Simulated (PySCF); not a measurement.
**CaCl (calcium monochloride) at NEVPT2(3,3)/STO-3G**

Aim: the energy change on altering one bond length of CaCl (calcium monochloride) at NEVPT2(3,3)/STO-3G, from 2 runs. The job is set up through a Python script.

The calculation is run with PySCF 2.14.0.

11 further runs of the same task are left out: 11 set aside as unsound or not needed.

## Step 1: Starting point

The species is CaCl (2 atoms), meant as a doublet with charge 0. As SMILES, `[Cl][Ca]`. The shape comes from GFN2-xTB, which is rough for such elements, and wasn't checked as a minimum.

Bond lengths: Cl1–Ca2 2.364 Å.

## Step 2: The energy at NEVPT2(3,3)/STO-3G

Input file calc.py:

```python
# calcium monochloride
import numpy
from pyscf import gto, scf, mp, mcscf, mrpt

mol = gto.M(
    atom='''
Cl     0.000000     0.000000     0.000000
Ca     0.000000     0.000000     4.468031
''',
    charge=0,
    verbose=4,
    basis='sto-3g',
    max_memory=1860,
    unit='bohr',
    spin=1,
)

mf = mol.ROHF()
mf.conv_tol = 1e-10
mf.kernel()
if not mf.converged:
    mf = mf.newton().run(mf.mo_coeff, mf.mo_occ)

pt = mp.MP2(scf.addons.convert_to_uhf(mf)).run()
noons, natorbs = mcscf.addons.make_natural_orbitals(pt)
print('natural occupations', numpy.round(noons[:40], 4))
cas = mcscf.CASSCF(mf, 3, 3)
cas.fix_spin_(ss=0.75)
cas.natorb = True
cas.kernel(natorbs)
e_pt2 = mrpt.NEVPT(cas).kernel()
e_final = cas.e_tot + e_pt2
print('E(%s) = %.9f' % ('NEVPT2', e_final))
```

Launch:

```
$ OMP_NUM_THREADS=1 python calc.py
```

What it wrote:

```text
PySCF version 2.14.0

[INPUT] num. atoms = 2
[INPUT] num. electrons = 37
[INPUT] charge = 0
[INPUT] spin (= nelec alpha-beta = 2S) = 1
[INPUT] symmetry False subgroup None
[INPUT] Mole.unit = bohr
[INPUT] Symbol           X                Y                Z      unit          X                Y                Z       unit  Magmom
[INPUT]  1 Cl     0.000000000000   0.000000000000   0.000000000000 AA    0.000000000000   0.000000000000   0.000000000000 Bohr   0.0
[INPUT]  2 Ca     0.000000000000   0.000000000000   2.364380182884 AA    0.000000000000   0.000000000000   4.468031000000 Bohr   0.0

nuclear repulsion = 76.0961595834944
number of shells = 12
number of NR pGTOs = 66
number of NR cGTOs = 22
basis = sto-3g
ecp = {}

[... 35 lines left out ...]
converged SCF energy = -1124.6091238443
[... 33 lines left out ...]
sorting_mo_energy = False
[... 38 lines left out ...]
1-step CASSCF converged in  12 macro (156 JK  37 micro) steps
CASSCF canonicalization
Natural occ [1.9940608  1.00058816 0.00535104]
Natural orbital (expansion on meta-Lowdin AOs) in CAS space
               #1        #2        #3
0 Cl 1s          0.00024   0.00011  -0.00050
0 Cl 2s          0.00356  -0.00163   0.00937
0 Cl 3s          0.17530   0.13682  -0.04204
[... 18 lines of this table left out ...]
1 Ca 4pz        -0.11441  -0.35910  -0.92530
<CAS-nat-orb|mo-hf>  18     16       0.94959689
<CAS-nat-orb|mo-hf>  19     19      -0.99972823
<CAS-nat-orb|mo-hf>  20     22      -0.99995836
CASSCF energy = -1124.61188068383
CASCI E = -1124.61188068383  E(CI) = -1.82789171669424  S^2 = 0.7500000

******** <class 'pyscf.mrpt.nevpt2.NEVPT'> ********
NEVPT2 (2e+1e, 3o), ncore = 17, nvir = 2
root = 0
Natural occ [1.9940608  1.00058816 0.00535104]
Natural orbital (expansion on meta-Lowdin AOs) in CAS space
               #1        #2        #3
0 Cl 1s          0.00024   0.00011  -0.00050
0 Cl 2s          0.00356  -0.00163   0.00937
0 Cl 3s          0.17530   0.13682  -0.04204
[... 18 lines of this table left out ...]
1 Ca 4pz        -0.11441  -0.35910  -0.92530
<CAS-nat-orb|mo-hf>  18     16       0.94959689
<CAS-nat-orb|mo-hf>  19     19      -0.99972823
<CAS-nat-orb|mo-hf>  20     22      -0.99995836
Sr    (-1)',   E = -0.00000000000000
Si    (+1)',   E = -0.00010585858468
Sijrs (0)  ,   E = -0.00305171171926
Sijr  (+1) ,   E = -0.00150204614438
Srsi  (-1) ,   E = -0.00001472652990
Srs   (-2) ,   E = -0.00052920612539
Sij   (+2) ,   E = -0.00040008525178
Sir   (0)' ,   E = -0.00458159132718
Nevpt2 Energy = -0.010185225682573
E(NEVPT2) = -1124.622065910
```

Run time: 1.6 s. Hardware: 1 thread of Intel Xeon Platinum 8259CL at 2.50GHz (Skylake/Cascade Lake), shared host; peak memory 0.12 GiB.

## Step 3: The distorted shape

Input file job.py:

```python
import numpy
from pyscf import gto, scf, mp, mcscf, mrpt

mol = gto.Mole()
mol.atom = '''
Cl   0.000000   0.000000  -0.472920
Ca   0.000000   0.000000   2.364380
'''
mol.max_memory = 1860
mol.charge = 0
mol.verbose = 4
mol.spin = 1
mol.basis = 'sto-3g'
mol.build()

calc0 = mol.ROHF()
calc0.conv_tol = 1e-10
calc0.kernel()
if not calc0.converged:
    calc0 = calc0.newton().run(calc0.mo_coeff, calc0.mo_occ)

pt = mp.MP2(scf.addons.convert_to_uhf(calc0)).run()
noons, natorbs = mcscf.addons.make_natural_orbitals(pt)
print('natural occupations', numpy.round(noons[:40], 4))
cas = mcscf.CASSCF(calc0, 3, 3)
cas.fix_spin_(ss=0.75)
cas.natorb = True
cas.kernel(natorbs)
e_pt2 = mrpt.NEVPT(cas).kernel()
e_tot = cas.e_tot + e_pt2
print('E(%s) = %.9f' % ('NEVPT2', e_tot))
```

Launch:

```
$ OMP_NUM_THREADS=1 python job.py
```

What it wrote:

```text
PySCF version 2.14.0

[INPUT] num. atoms = 2
[INPUT] num. electrons = 37
[INPUT] charge = 0
[INPUT] spin (= nelec alpha-beta = 2S) = 1
[INPUT] symmetry False subgroup None
[INPUT] Mole.unit = angstrom
[INPUT] Symbol           X                Y                Z      unit          X                Y                Z       unit  Magmom
[INPUT]  1 Cl     0.000000000000   0.000000000000  -0.472920000000 AA    0.000000000000   0.000000000000  -0.893689278829 Bohr   0.0
[INPUT]  2 Ca     0.000000000000   0.000000000000   2.364380000000 AA    0.000000000000   0.000000000000   4.468030654399 Bohr   0.0

nuclear repulsion = 63.4124878274416
number of shells = 12
number of NR pGTOs = 66
number of NR cGTOs = 22
basis = sto-3g
ecp = {}

[... 37 lines left out ...]
converged SCF energy = -1124.61100590048
[... 33 lines left out ...]
sorting_mo_energy = False
[... 20 lines left out ...]
1-step CASSCF converged in   3 macro ( 21 JK   6 micro) steps
CASSCF canonicalization
Natural occ [1.9818706  1.00195318 0.01617623]
Natural orbital (expansion on meta-Lowdin AOs) in CAS space
               #1        #2        #3
0 Cl 1s          0.00006   0.00007   0.00036
0 Cl 2s          0.00323  -0.00081  -0.00620
0 Cl 3s          0.07831   0.08740   0.03964
[... 18 lines of this table left out ...]
1 Ca 4pz        -0.17693  -0.39062   0.90285
<CAS-nat-orb|mo-hf>  18     16       0.98109331
<CAS-nat-orb|mo-hf>  19     19      -0.99849968
<CAS-nat-orb|mo-hf>  20     22       0.99980171
CASSCF energy = -1124.61744575522
CASCI E = -1124.61744575522  E(CI) = -1.62593175017855  S^2 = 0.7500000

******** <class 'pyscf.mrpt.nevpt2.NEVPT'> ********
NEVPT2 (2e+1e, 3o), ncore = 17, nvir = 2
root = 0
Natural occ [1.9818706  1.00195318 0.01617623]
Natural orbital (expansion on meta-Lowdin AOs) in CAS space
               #1        #2        #3
0 Cl 1s          0.00006   0.00007   0.00036
0 Cl 2s          0.00323  -0.00081  -0.00620
0 Cl 3s          0.07831   0.08740   0.03964
[... 18 lines of this table left out ...]
1 Ca 4pz        -0.17693  -0.39062   0.90285
<CAS-nat-orb|mo-hf>  18     16       0.98109331
<CAS-nat-orb|mo-hf>  19     19      -0.99849968
<CAS-nat-orb|mo-hf>  20     22       0.99980171
Sr    (-1)',   E = -0.00000000000000
Si    (+1)',   E = -0.00013766414862
Sijrs (0)  ,   E = -0.00203557387014
Sijr  (+1) ,   E = -0.00164440758036
Srsi  (-1) ,   E = -0.00000606833332
Srs   (-2) ,   E = -0.00095066978192
Sij   (+2) ,   E = -0.00050916264358
Sir   (0)' ,   E = -0.00339617147813
Nevpt2 Energy = -0.008679717836075
E(NEVPT2) = -1124.626125473
```

Run time: 1.1 s. Hardware: 1 thread of Intel Xeon Platinum 8259CL at 2.50GHz (Skylake/Cascade Lake), shared host; peak memory 0.12 GiB.

## Step 4: Results

At NEVPT2(3,3)/STO-3G:

```
                                                           quantity           value
                                          first shape: total energy  -1124.62207 Eh
                  first shape: dipole moment (Hartree–Fock density)          4.84 D
                                      distorted shape: total energy  -1124.62613 Eh
              distorted shape: dipole moment (Hartree–Fock density)          6.53 D
energy change with the Cl1–Ca2 bond stretched from 2.364 to 2.837 Å       -0.110 eV
```

In words: With the Cl1–Ca2 bond stretched from 2.364 to 2.837 Å the energy falls by 0.11 eV (2.5 kcal/mol). The first shape isn't relaxed at this level, so the change isn't measured from a minimum. The minimal basis adds a large error of its own.
